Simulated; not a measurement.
# Zn3H2: one candidate structure, part 2 of 4

Where does Zn3H2 go from the start given, tetradymite type (R-3m, No. 166)?

DFT PBE, scalar-relativistic, plane waves, PAW. The steps go on from the part before.

## 3. Coarse relaxation

Input file input.yaml:

```yaml
crystal:
  lattice:
    - [1.508602591, 0.870992112, 6.9931382564]
    - [-1.508602591, 0.870992112, 6.9931382564]
    - [0.0, -1.741984224, 6.9931382564]
  atoms:
    - { symbol: Zn, position: [0.0, 0.0, 0.0] }
    - { symbol: Zn, position: [0.2095, 0.2095, 0.2095] }
    - { symbol: Zn, position: [0.7905, 0.7905, 0.7905] }
    - { symbol: H, position: [0.4, 0.4, 0.4] }
    - { symbol: H, position: [0.6, 0.6, 0.6] }
basis:
  ecutwfc: 420
kpoints:
  mp_grid: { grid: [6, 6, 6] }
hamiltonian:
  xc: pbe
scf:
  occupations: { method: gaussian, width: 0.1 }
  lower_state_search: "off"
output:
  forces: true
  stress: true
  eigenvalues: true
relax:
  adjacent_minimum: "off"
  f_tol: 0.04
  max_steps: 70
  cell: { stress_tol: 0.4 }
```

Started as:

```console
$ dft run input.yaml --threads 1 --pin off --max-ram 2560MiB --backend cpu --events-out ev --progress --plain --runs-dir out
```

The log of the run:

```text
Warning: RAYON_NUM_THREADS=1 ignored (pool sized by the plan → 1); use --threads N
basis.fft_grid_basis auto: the FFT boxes are laid along the combinations [[1, 0, -1], [0, 1, -1], [0, 0, 1]] of the cell's own vectors, 3.017, 3.017 and 7.207 Å long. The dense box has 24×24×50 points. Along the cell's own vectors, as sized, it would have 50×50×50, 4.34 times as many. Of the 12 symmetry operations that the crystal satisfies within crystal.symmetry.tolerance (time reversal apart; of a slab, those that keep its plane) the dense box along the cell's own vectors carries 12, and the one as laid loses 8 of those. basis.fft_grid_basis: typed keeps the cell's own vectors: state it where this run's energies or levels are differenced outside the engine with another run's, or held beside a run that keeps those vectors.
Engine: dft, aarch64-unknown-linux-gnu
Pseudopotentials: kind: paw
Pseudopotential: Zn, paw, valence charge 12, recommended cutoff 420 eV (normal), Zn.paw
Pseudopotential: H, paw, valence charge 1, recommended cutoff 420 eV (normal), H.paw
Functional definition: PBE
  parameter kappa = 0.804
  parameter beta = 0.06672455060314922
  exchange = pbe_x(kappa = kappa, mu = beta*pi^2/3)
  correlation = pbe_c(beta = beta)
Crystal: 5 atoms, lattice volume = 55.133 Å³
Basis set: ecut = 420 eV, 1061 PW (Γ), FFT grids on a1−a3, a2−a3, a3, exchange–correlation on 48×48×100 points (8 copies of the dense FFT grid, shifted against one another)
Bands: 24, of which v1, the nominal top of the filled ones, is band 19 counted from 1 (18 counted from 0)
Symmetry: 12 space group operations
Space group: R-3m (ITA 166), of the structure as read, at distance tolerance 3.8e-5 Å
k-points: 32 of 216
Non-local potential: Zn, projectors of the file, l = 0: 2, l = 1: 2, l = 2: 3, l = 3: 1
Non-local potential: H, projectors of the file, l = 0: 2, l = 1: 1
PAW form: soft (Blöchl's): semilocal exchange-correlation on the pseudo side does not see the compensation charge
PAW one-centre angular grid: Zn, 590 points (default); XC on 64 Gauss nodes
PAW one-centre angular grid: H, 110 points (default); XC on 64 Gauss nodes
Initial density: superposition of atomic densities (neutral atoms: chi_scale 0, normalization atom), corrected by the library's trained network
Initial wavefunctions: pseudopotential atomic-orbital guess
Functional: x = pbe(κ = 0.804, μ = 0.2195149727645171), c = pbe(β = 0.06672455060314922)
SCF iter   1: F=—  HF=-9986.538685 eV  |F-HF|=—  |Δ(HF+E_count)|=         —  Δρ=4.16e-3  dr2=9.59e-3  ethr=1.77e-3  ⟨swp⟩=5.8  Hψ=3467  notcnv=0
preconditioner: auto → none  [insulator: Δε(μ)=0.107 eV  Ē_g=10.933 eV  σ=0.100 eV  W_gap=0.55  n_scr=16 (ndim 8)  ℏωp=30.8 eV  f_vac=0.000  D(μ)=0.70/eV (n_scr^D=2)  ε∞_Penn≈9.0]
SCF iter   2: F=—  HF=-9986.536678 eV  |F-HF|=—  |Δ(HF+E_count)|=   2.01e-3  Δρ=1.73e-3  dr2=8.05e-4  ethr=2.52e-5  ⟨swp⟩=2.7  Hψ=1532  notcnv=0
SCF iter   3: F=—  HF=-9986.536682 eV  |F-HF|=—  |Δ(HF+E_count)|=   3.87e-6  Δρ=6.33e-4  dr2=2.91e-4  ethr=2.12e-6  ⟨swp⟩=2.0  Hψ=1294  notcnv=0  defer=4
SCF iter   4: F=—  HF=-9986.536600 eV  |F-HF|=—  |Δ(HF+E_count)|=   8.19e-5  Δρ=3.17e-4  dr2=1.21e-4  ethr=7.65e-7  ⟨swp⟩=2.0  Hψ=1178  notcnv=0  defer=1
SCF iter   5: F=—  HF=-9986.536590 eV  |F-HF|=—  |Δ(HF+E_count)|=   9.95e-6  Δρ=1.79e-4  dr2=1.59e-5  ethr=3.19e-7  ⟨swp⟩=1.8  Hψ=821  notcnv=0  defer=4
SCF iter   6: F=—  HF=-9986.536588 eV  |F-HF|=—  |Δ(HF+E_count)|=   1.36e-6  Δρ=5.91e-5  dr2=1.05e-6  ethr=4.19e-8  ⟨swp⟩=1.8  Hψ=830  notcnv=0  defer=4
SCF iter   7: F=-9986.536589 eV  HF=-9986.536589 eV  |F-HF|=9.43e-9  |Δ(HF+E_count)|=   6.51e-7  Δρ=1.52e-5  dr2=5.40e-8  ethr=2.63e-10  ⟨swp⟩=5.3  Hψ=3857  notcnv=0
SCF 1 converged in 7 iterations: F = -9986.536589 eV  dr2 = 5.40e-8
relax step   1: F+E_penalty+E_count = -9986.53658897 eV  Δ(F+E_penalty+E_count) = +0.000e0 eV  max|allowed force component| = 1.154e0 eV/Å  Δτ_max = 0.0000 Å  P = +1.709 GPa  Ω = 55.133 Å³  (7 SCF iters, dr2 threshold 1.00e-7 eV, accepted)
Crystal: 5 atoms, lattice volume = 53.882 Å³
Basis set: ecut = 420 eV, 1043 PW (Γ), FFT grids on a1−a3, a2−a3, a3, exchange–correlation on 48×48×100 points (8 copies of the dense FFT grid, shifted against one another)
Initial density: handed on by an earlier stage of this run
Initial wavefunctions: those handed on with the density
iter 1 solved again at ethr=9.99e-6 eV; its pass at ethr=3.10e-3 eV (dr2=3.80e-3 eV) is discarded
SCF iter   1: F=—  HF=-9986.647173 eV  |F-HF|=—  |Δ(HF+E_count)|=         —  Δρ=3.71e-3  dr2=3.83e-3  ethr=9.99e-6  ⟨swp⟩=2.0  Hψ=5105  notcnv=0
preconditioner: auto → Kerker (q_TF=auto, 2.574 Å⁻¹)  [metal: Δε(μ)=0.034 eV  Ē_g=10.963 eV  σ=0.100 eV  W_gap=0.19  n_scr=16 (ndim 8)  ℏωp=31.2 eV  f_vac=0.000  D(μ)=0.82/eV (n_scr^D=2)]
SCF iter   2: F=—  HF=-9986.646702 eV  |F-HF|=—  |Δ(HF+E_count)|=   4.70e-4  Δρ=1.90e-3  dr2=1.02e-3  ethr=9.99e-6  ⟨swp⟩=2.0  Hψ=1044  notcnv=0
SCF iter   3: F=—  HF=-9986.646663 eV  |F-HF|=—  |Δ(HF+E_count)|=   3.91e-5  Δρ=8.87e-4  dr2=3.80e-4  ethr=2.69e-6  ⟨swp⟩=2.1  Hψ=1348  notcnv=0
SCF iter   4: F=—  HF=-9986.646562 eV  |F-HF|=—  |Δ(HF+E_count)|=   1.01e-4  Δρ=2.55e-4  dr2=1.82e-5  ethr=9.99e-7  ⟨swp⟩=2.0  Hψ=1291  notcnv=0
SCF iter   5: F=—  HF=-9986.646569 eV  |F-HF|=—  |Δ(HF+E_count)|=   6.94e-6  Δρ=7.77e-5  dr2=2.97e-6  ethr=4.79e-8  ⟨swp⟩=2.0  Hψ=1370  notcnv=0
SCF iter   6: F=—  HF=-9986.646568 eV  |F-HF|=—  |Δ(HF+E_count)|=   1.05e-6  Δρ=5.12e-5  dr2=9.60e-7  ethr=1.32e-9  ⟨swp⟩=8.1  Hψ=4545  notcnv=0
SCF iter   7: F=-9986.646568 eV  HF=-9986.646568 eV  |F-HF|=4.58e-8  |Δ(HF+E_count)|=   2.53e-7  Δρ=1.31e-5  dr2=1.28e-7  ethr=1.32e-9  ⟨swp⟩=5.9  Hψ=3804  notcnv=0
SCF 2 converged in 7 iterations: F = -9986.646568 eV  dr2 = 1.28e-7
relax step   2: F+E_penalty+E_count = -9986.64656774 eV  Δ(F+E_penalty+E_count) = -1.100e-1 eV  max|allowed force component| = 5.569e-1 eV/Å  Δτ_max = 0.0764 Å  P = +2.228 GPa  Ω = 53.882 Å³  energy of the carried Pulay correction = +1.121e-3 eV  (7 SCF iters, dr2 threshold 5.00e-7 eV, accepted)
Crystal: 5 atoms, lattice volume = 55.604 Å³
Basis set: ecut = 420 eV, 1097 PW (Γ), FFT grids on a1−a3, a2−a3, a3, exchange–correlation on 48×48×100 points (8 copies of the dense FFT grid, shifted against one another)
iter 1 solved again at ethr=1.93e-5 eV; its pass at ethr=3.10e-3 eV (dr2=7.32e-3 eV) is discarded
SCF iter   1: F=—  HF=-9986.698641 eV  |F-HF|=—  |Δ(HF+E_count)|=         —  Δρ=4.18e-3  dr2=7.65e-3  ethr=1.93e-5  ⟨swp⟩=2.7  Hψ=5708  notcnv=0
preconditioner: auto → Kerker (q_TF=auto, 2.561 Å⁻¹)  [metal: Δε(μ)=0.026 eV  Ē_g=10.838 eV  σ=0.100 eV  W_gap=0.15  n_scr=16 (ndim 8)  ℏωp=30.7 eV  f_vac=0.000  D(μ)=1.44/eV (n_scr^D=4)]
SCF iter   2: F=—  HF=-9986.697405 eV  |F-HF|=—  |Δ(HF+E_count)|=   1.24e-3  Δρ=2.19e-3  dr2=2.55e-3  ethr=1.93e-5  ⟨swp⟩=2.8  Hψ=1416  notcnv=0
SCF iter   3: F=—  HF=-9986.697048 eV  |F-HF|=—  |Δ(HF+E_count)|=   3.56e-4  Δρ=1.30e-3  dr2=9.57e-4  ethr=6.70e-6  ⟨swp⟩=2.0  Hψ=1265  notcnv=0
SCF iter   4: F=—  HF=-9986.696743 eV  |F-HF|=—  |Δ(HF+E_count)|=   3.05e-4  Δρ=4.02e-4  dr2=6.00e-5  ethr=2.52e-6  ⟨swp⟩=2.0  Hψ=1363  notcnv=0
SCF iter   5: F=—  HF=-9986.696745 eV  |F-HF|=—  |Δ(HF+E_count)|=   1.98e-6  Δρ=8.49e-5  dr2=4.27e-6  ethr=1.58e-7  ⟨swp⟩=2.2  Hψ=1370  notcnv=0
SCF iter   6: F=—  HF=-9986.696744 eV  |F-HF|=—  |Δ(HF+E_count)|=   6.52e-7  Δρ=5.30e-5  dr2=1.90e-6  ethr=1.12e-8  ⟨swp⟩=2.5  Hψ=1621  notcnv=0
SCF iter   7: F=-9986.696744 eV  HF=-9986.696744 eV  |F-HF|=6.01e-8  |Δ(HF+E_count)|=   4.64e-7  Δρ=1.80e-5  dr2=1.90e-7  ethr=1.32e-9  ⟨swp⟩=4.8  Hψ=4323  notcnv=0
SCF 3 converged in 7 iterations: F = -9986.696744 eV  dr2 = 1.90e-7
relax step   3: F+E_penalty+E_count = -9986.69674367 eV  Δ(F+E_penalty+E_count) = -5.018e-2 eV  max|allowed force component| = 2.223e-1 eV/Å  Δτ_max = 0.0664 Å  P = -0.194 GPa  Ω = 55.604 Å³  energy of the carried Pulay correction = -4.156e-4 eV  (7 SCF iters, dr2 threshold 5.00e-7 eV, accepted)
[... from here on, the SCF cycles and remarks between the steps are left out ...]
relax step   4: F+E_penalty+E_count = -9986.79026847 eV  Δ(F+E_penalty+E_count) = -9.352e-2 eV  max|allowed force component| = 2.173e-1 eV/Å  Δτ_max = 0.1950 Å  P = +0.133 GPa  Ω = 56.205 Å³  energy of the carried Pulay correction = -9.399e-4 eV  (9 SCF iters, dr2 threshold 5.00e-7 eV, accepted)
relax step   5: F+E_penalty+E_count = -9986.90908799 eV  Δ(F+E_penalty+E_count) = -1.188e-1 eV  max|allowed force component| = 1.614e-1 eV/Å  Δτ_max = 0.1947 Å  P = +1.103 GPa  Ω = 57.043 Å³  energy of the carried Pulay correction = -1.663e-3 eV  (7 SCF iters, dr2 threshold 5.00e-7 eV, accepted)
relax step   6: F+E_penalty+E_count = -9986.95800688 eV  Δ(F+E_penalty+E_count) = -4.892e-2 eV  max|allowed force component| = 5.833e-2 eV/Å  Δτ_max = 0.1951 Å  P = +0.177 GPa  Ω = 59.707 Å³  energy of the carried Pulay correction = -3.890e-3 eV  (8 SCF iters, dr2 threshold 5.00e-7 eV, accepted)
relax step   7: F+E_penalty+E_count = -9986.98059732 eV  Δ(F+E_penalty+E_count) = -2.259e-2 eV  max|allowed force component| = 1.583e-1 eV/Å  Δτ_max = 0.1338 Å  P = -0.076 GPa  Ω = 60.044 Å³  energy of the carried Pulay correction = -4.165e-3 eV  (7 SCF iters, dr2 threshold 5.00e-7 eV, accepted)
relax step   8: F+E_penalty+E_count = -9986.99861010 eV  Δ(F+E_penalty+E_count) = -1.801e-2 eV  max|allowed force component| = 3.826e-1 eV/Å  Δτ_max = 0.1934 Å  P = -0.577 GPa  Ω = 60.331 Å³  energy of the carried Pulay correction = -4.397e-3 eV  (7 SCF iters, dr2 threshold 5.00e-7 eV, accepted)
relax step   9: F+E_penalty+E_count = -9987.02996269 eV  Δ(F+E_penalty+E_count) = -3.135e-2 eV  max|allowed force component| = 2.701e-1 eV/Å  Δτ_max = 0.0469 Å  P = -0.414 GPa  Ω = 59.830 Å³  energy of the carried Pulay correction = -3.990e-3 eV  (6 SCF iters, dr2 threshold 5.00e-7 eV, accepted)
relax step  10: F+E_penalty+E_count = -9987.06153490 eV  Δ(F+E_penalty+E_count) = -3.157e-2 eV  max|allowed force component| = 1.042e-1 eV/Å  Δτ_max = 0.1366 Å  P = +0.089 GPa  Ω = 58.711 Å³  energy of the carried Pulay correction = -3.070e-3 eV  (7 SCF iters, dr2 threshold 5.00e-7 eV, accepted)
relax step  11: F+E_penalty+E_count = -9987.12730896 eV  Δ(F+E_penalty+E_count) = -6.577e-2 eV  max|allowed force component| = 1.929e-1 eV/Å  Δτ_max = 0.0899 Å  P = -0.223 GPa  Ω = 59.554 Å³  energy of the carried Pulay correction = -3.765e-3 eV  (8 SCF iters, dr2 threshold 5.00e-7 eV, accepted)
relax step  12: F+E_penalty+E_count = -9987.27917649 eV  Δ(F+E_penalty+E_count) = -1.519e-1 eV  max|allowed force component| = 2.059e-1 eV/Å  Δτ_max = 0.1271 Å  P = -0.324 GPa  Ω = 59.734 Å³  energy of the carried Pulay correction = -3.912e-3 eV  (8 SCF iters, dr2 threshold 5.00e-7 eV, accepted)
relax step  13: F+E_penalty+E_count = -9987.44816975 eV  Δ(F+E_penalty+E_count) = -1.690e-1 eV  max|allowed force component| = 5.940e-2 eV/Å  Δτ_max = 0.0991 Å  P = -0.045 GPa  Ω = 59.331 Å³  energy of the carried Pulay correction = -3.582e-3 eV  (9 SCF iters, dr2 threshold 5.00e-7 eV, accepted)
relax step  14: F+E_penalty+E_count = -9987.48240822 eV  Δ(F+E_penalty+E_count) = -3.424e-2 eV  max|allowed force component| = 1.458e-1 eV/Å  Δτ_max = 0.0613 Å  P = +2.044 GPa  Ω = 58.359 Å³  energy of the carried Pulay correction = -2.776e-3 eV  (6 SCF iters, dr2 threshold 5.00e-7 eV, accepted)
relax step  15: F+E_penalty+E_count = -9987.45770371 eV  Δ(F+E_penalty+E_count) = +2.470e-2 eV  max|allowed force component| = 1.857e-1 eV/Å  Δτ_max = 0.0581 Å  P = -2.717 GPa  Ω = 61.423 Å³  energy of the carried Pulay correction = -5.271e-3 eV  (7 SCF iters, dr2 threshold 5.00e-7 eV, rejected (line search))
relax step  16: F+E_penalty+E_count = -9987.49073190 eV  Δ(F+E_penalty+E_count) = -8.324e-3 eV  max|allowed force component| = 1.883e-1 eV/Å  Δτ_max = 0.0526 Å  P = +0.672 GPa  Ω = 59.722 Å³  energy of the carried Pulay correction = -3.902e-3 eV  (8 SCF iters, accepted)
relax step  17: F+E_penalty+E_count = -9987.49633679 eV  Δ(F+E_penalty+E_count) = -5.605e-3 eV  max|allowed force component| = 6.142e-2 eV/Å  Δτ_max = 0.0334 Å  P = -0.424 GPa  Ω = 60.995 Å³  energy of the carried Pulay correction = -4.931e-3 eV  (6 SCF iters, dr2 threshold 5.00e-7 eV, accepted)
relax step  18: F+E_penalty+E_count = -9987.49819606 eV  Δ(F+E_penalty+E_count) = -1.859e-3 eV  max|allowed force component| = 4.400e-3 eV/Å  Δτ_max = 0.0117 Å  P = +0.005 GPa  Ω = 60.480 Å³  energy of the carried Pulay correction = -4.517e-3 eV  (6 SCF iters, dr2 threshold 5.00e-7 eV, accepted)
relax step  19: F+E_penalty+E_count = -9987.52623432 eV  Δ(F+E_penalty+E_count) = -2.804e-2 eV  max|allowed force component| = 3.195e-3 eV/Å  Δτ_max = 0.0000 Å  P = +0.659 GPa  Ω = 60.480 Å³  stress off target by 1.71e0 GPa  SCF on the basis re-selected at this cell (its energy is not comparable with the rows above)  (8 SCF iters)
relax step  20: F+E_penalty+E_count = -9987.53385782 eV  Δ(F+E_penalty+E_count) = -7.623e-3 eV  max|allowed force component| = 4.593e-3 eV/Å  Δτ_max = 0.0289 Å  P = +0.414 GPa  Ω = 61.393 Å³  energy of the carried Pulay correction = -8.997e-4 eV  (6 SCF iters, dr2 threshold 5.00e-7 eV, accepted)
relax step  21: F+E_penalty+E_count = -9987.53789637 eV  Δ(F+E_penalty+E_count) = -4.039e-3 eV  max|allowed force component| = 2.169e-4 eV/Å  Δτ_max = 0.0444 Å  P = +0.111 GPa  Ω = 62.762 Å³  energy of the carried Pulay correction = -2.385e-3 eV  (7 SCF iters, dr2 threshold 5.00e-7 eV, accepted)
relax step  22: F+E_penalty+E_count = -9987.53947625 eV  Δ(F+E_penalty+E_count) = -1.580e-3 eV  max|allowed force component| = 3.340e-3 eV/Å  Δτ_max = 0.0405 Å  P = -0.004 GPa  Ω = 63.906 Å³  energy of the carried Pulay correction = -3.652e-3 eV  (7 SCF iters, dr2 threshold 5.00e-7 eV, accepted)
relax step  23: F+E_penalty+E_count = -9987.53924450 eV  Δ(F+E_penalty+E_count) = +2.317e-4 eV  max|allowed force component| = 2.742e-3 eV/Å  Δτ_max = 0.0248 Å  P = +0.001 GPa  Ω = 64.526 Å³  energy of the carried Pulay correction = -4.342e-3 eV  (9 SCF iters, accepted)
Basis set: ecut = 420 eV, 1259 PW (Γ), FFT grids on a1−a3, a2−a3, a3, exchange–correlation on 40×40×128 points (8 copies of the dense FFT grid, shifted against one another)
iter 1 solved again at ethr=7.68e-8 eV; its pass at ethr=3.10e-3 eV (dr2=2.92e-5 eV) is discarded
SCF iter   1: F=—  HF=-9987.533677 eV  |F-HF|=—  |Δ(HF+E_count)|=         —  Δρ=1.06e-3  dr2=2.71e-5  ethr=7.68e-8  ⟨swp⟩=3.2  Hψ=5785  notcnv=0
preconditioner: auto → LDOS  [metal: Δε(μ)=0.003 eV  Ē_g=11.137 eV  σ=0.100 eV  W_gap=0.02  n_scr=6 (ndim 8)  ℏωp=28.5 eV  f_vac=0.123  D(μ)=2.30/eV (n_scr^D=12)  β→1.0]
SCF iter   2: F=—  HF=-9987.544402 eV  |F-HF|=—  |Δ(HF+E_count)|=   1.07e-2  Δρ=8.37e-5  dr2=6.89e-6  ethr=7.12e-8  ⟨swp⟩=2.0  Hψ=1382  notcnv=0
SCF iter   3: F=—  HF=-9987.544397 eV  |F-HF|=—  |Δ(HF+E_count)|=   4.39e-6  Δρ=1.25e-4  dr2=6.10e-6  ethr=1.81e-8  ⟨swp⟩=2.0  Hψ=1380  notcnv=0
SCF iter   4: F=—  HF=-9987.544396 eV  |F-HF|=—  |Δ(HF+E_count)|=   1.02e-6  Δρ=2.19e-5  dr2=3.64e-7  ethr=1.60e-8  ⟨swp⟩=2.0  Hψ=1262  notcnv=0
SCF iter   5: F=—  HF=-9987.544398 eV  |F-HF|=—  |Δ(HF+E_count)|=   2.17e-6  Δρ=8.53e-6  dr2=1.33e-7  ethr=9.58e-10  ⟨swp⟩=2.8  Hψ=1365  notcnv=0
SCF iter   6: F=—  HF=-9987.544398 eV  |F-HF|=—  |Δ(HF+E_count)|=   7.52e-8  Δρ=4.90e-6  dr2=1.17e-8  ethr=3.49e-10  ⟨swp⟩=2.3  Hψ=1261  notcnv=0
SCF iter   7: F=-9987.544398 eV  HF=-9987.544398 eV  |F-HF|=5.62e-9  |Δ(HF+E_count)|=   1.13e-8  Δρ=2.27e-6  dr2=2.95e-9  ethr=8.42e-12  ⟨swp⟩=5.4  Hψ=3361  notcnv=0
SCF 24 converged in 7 iterations: F = -9987.544398 eV  dr2 = 2.95e-9
relax step  24: F+E_penalty+E_count = -9987.54439842 eV  Δ(F+E_penalty+E_count) = -5.154e-3 eV  max|allowed force component| = 3.390e-3 eV/Å  Δτ_max = 0.0000 Å  P = +0.011 GPa  Ω = 64.526 Å³  stress off target by 7.85e-2 GPa  SCF on the basis re-selected at this cell (its energy is not comparable with the rows above)  (7 SCF iters)
basis re-selected at this cell: Δ(F+E_penalty+E_count) = -5.154e-3 eV, ΔP = +0.010 GPa vs the last step (what re-selecting the basis moved, of the pressure what is left beyond the Pulay correction that the steps carried, after the strain that the cell walked since its last selection, with what the two solves' SCF thresholds leave and, on support functions, any second-order correction that the steps lacked; it is no measure of the basis error at this ecutwfc). The dense FFT grid was sized anew with the basis: this SCF ran on 20×20×64 points, the steps before it on 20×20×60, so part of this shift can come from that change (see relax.cell in the input reference). This SCF's stress stands 7.85e-2 GPa from its target on what of the cell is left free (relax.cell.stress_tol is 4.00e-1 GPa) and its largest allowed force component is 3.39e-3 eV/Å (relax.f_tol is 4.00e-2 eV/Å): within both
SCF converged after 7 iterations
Free energy (F): -9987.544398 eV
Harris-Foulkes:  -9987.544398 eV  (|F-HF|=5.62e-9)
Internal energy: -9987.532858 eV  (E = F + TS)
E sigma→0 (E₀):  -9987.538628 eV
Entropy (-TS):   -0.011540 eV (-2.308 meV/atom)
Fermi energy:    6.876194 eV
--- Per-component energies (eV) ---
  E_band       = 17.470261
  E_kinetic    = 418.374472
  E_local      = -6642.387851  (includes V_loc(G=0)·N_el)
  E_nonlocal   = 1836.935152
  E_hartree    = 2881.745909
  E_xc         = -429.644138
  E_vxc        = -179.138075  (∫ρ·V_xc dr)
  E_paw        = -5477.386929  (= ΣΔE_a)
  E_vpaw       = -1179.802338  (= ΣTr[D̂ρ^β])
  E_aug_tail   = -0.003171  (compensation charges beyond the density's cutoff)
  E_ewald      = -2575.166303
  E_smearing   = -0.011540  (= −TS)
  E_closure    = -0.000000  (closes the sum)
  Σ components = -9987.544398   (vs F -9987.544398, Δ=0.00e0)
--- Forces (eV/Å), atoms counted from 1 ---
  atom   1  Zn    -0.00000000     0.00000000    -0.00000000
  atom   2  Zn    -0.00000000    -0.00000000    -0.00338952
  atom   3  Zn     0.00000000     0.00000000     0.00338952
  atom   4  H     -0.00000000    -0.00000000    -0.00076397
  atom   5  H      0.00000000     0.00000000     0.00076397
  max |Σ_I F_I| component: 2.17e-19 eV/Å
--- Stress (GPa, compression-positive) ---
       -0.022859      -0.000000       0.000000
       -0.000000      -0.022859       0.000000
        0.000000       0.000000       0.078524
  P = ⅓ Tr σ = 0.0109 GPa (0.109 kbar)
--- Band table (eV; the first three rows and the last of 32) ---
  k-point 0: bands = ["-3.0539", "-2.3145", "-1.0270", "-0.3864", "-0.3864", "-0.3327", "-0.3327", "-0.1941", "-0.1941", "-0.0911", "-0.0820", "0.0017", "0.0017", "0.1508", "0.1508", "0.4071", "0.4071", "0.8512", "4.3937", "9.1686", "14.9690", "16.6256", "19.0779", "19.4718"]
  k-point 1: bands = ["-2.4107", "-1.7844", "-0.8106", "-0.5031", "-0.4468", "-0.3186", "-0.2887", "-0.2480", "-0.2142", "-0.1469", "-0.0680", "-0.0426", "-0.0180", "0.1233", "0.2155", "0.3716", "0.4142", "1.6410", "5.2741", "9.7339", "14.0214", "14.8666", "16.5161", "16.9168"]
  k-point 2: bands = ["-1.2642", "-1.1457", "-0.7277", "-0.5557", "-0.4743", "-0.2534", "-0.2461", "-0.1650", "-0.0842", "-0.0416", "0.0341", "0.0488", "0.0942", "0.3788", "0.4298", "0.5688", "1.1463", "3.5031", "6.9672", "9.0101", "10.2398", "11.5807", "12.0804", "15.1365"]
  k-point 31: bands = ["-2.9459", "-2.4896", "-1.0178", "-0.3866", "-0.3866", "-0.3325", "-0.3325", "-0.1939", "-0.1938", "-0.1938", "-0.0730", "0.0014", "0.0014", "0.1510", "0.1510", "0.4071", "0.4071", "1.3006", "3.7448", "10.9046", "12.1930", "17.4145", "18.8931", "20.7759"]
--- Relaxed structure (22 steps of the walk, 21 accepted, 2 SCFs on fresh bases) ---
  F+E_penalty+E_count = -9987.54439842 eV   max|allowed force component| = 3.390e-3 eV/Å   (the final SCF, on the basis selected at the relaxed cell)
  cell:  # Å, volume = 64.5255 Å³
    - [1.4473256778183696, 0.8356138696934929, 8.892185312227552]
    - [-1.4473256778183696, 0.8356138696934929, 8.892185312227552]
    - [-1.0178218206664171e-31, -1.6712277393869874, 8.892185312227552]
  atoms:
    - { symbol: Zn, position: [-3.80359894557613e-19, -3.8035989455761353e-19, -3.8035989455760996e-19] }
    - { symbol: Zn, position: [0.25331715265590987, 0.25331715265590987, 0.25331715265590987] }
    - { symbol: Zn, position: [0.7466828473440904, 0.7466828473440904, 0.7466828473440903] }
    - { symbol: H, position: [0.44610091976445543, 0.44610091976445543, 0.4461009197644554] }
    - { symbol: H, position: [0.5538990802355446, 0.5538990802355446, 0.5538990802355446] }
```

It took 75 s on 1 thread of Arm Neoverse V2, shared host; peak memory 0.35 GiB.

The steps of the relaxation:

```csv
step,E - E(step 1) (eV/cell),largest force component (eV/Å),pressure (GPa),volume (Å³)
1,0.0000,1.1545,1.71,55.13
2,-0.1100,0.5569,2.23,53.88
3,-0.1602,0.2223,-0.19,55.60
4,-0.2537,0.2173,0.13,56.20
5,-0.3725,0.1614,1.10,57.04
6,-0.4214,0.0583,0.18,59.71
7,-0.4440,0.1583,-0.08,60.04
8,-0.4620,0.3826,-0.58,60.33
9,-0.4934,0.2701,-0.41,59.83
10,-0.5249,0.1042,0.09,58.71
11,-0.5907,0.1929,-0.22,59.55
12,-0.7426,0.2059,-0.32,59.73
13,-0.9116,0.0594,-0.04,59.33
14,-0.9458,0.1458,2.04,58.36
15,-0.9211,0.1857,-2.72,61.42
16,-0.9541,0.1883,0.67,59.72
17,-0.9597,0.0614,-0.42,61.00
18,-0.9616,0.0044,0.01,60.48
19,-0.9896,0.0032,0.66,60.48
20,-0.9973,0.0046,0.41,61.39
21,-1.0013,0.0002,0.11,62.76
22,-1.0029,0.0033,0.00,63.91
23,-1.0027,0.0027,0.00,64.53
24,-1.0078,0.0034,0.01,64.53
```

Step 1 is the start. Steps 19, 24 each repeat the geometry before them on a plane-wave basis chosen anew, so the energy can jump there without any move. Step 15 was tried and not accepted.

Lengths and angles in the start's conventional setting:

|  | before | after | change |
| --- | --- | --- | --- |
| a (Å) | 3.017 | 2.895 | -4.1 % |
| b (Å) | 3.017 | 2.895 | -4.1 % |
| c (Å) | 20.979 | 26.677 | +27.2 % |
| volume (Å³/atom) | 11.03 | 12.91 | +17.0 % |
| shortest distance (Å) | 2.115 | 1.886 | -10.8 % |
| space group (0.01 Å) | R-3m | R-3m | same |

The end holds layers, chains or molecules that no bond joins, and this functional has no dispersion term, so the space between them comes out too large.

Forces and stress were held to the start's 12 operations: a distortion of lower symmetry was not tested.

(Part 2 of 4 ends here.)
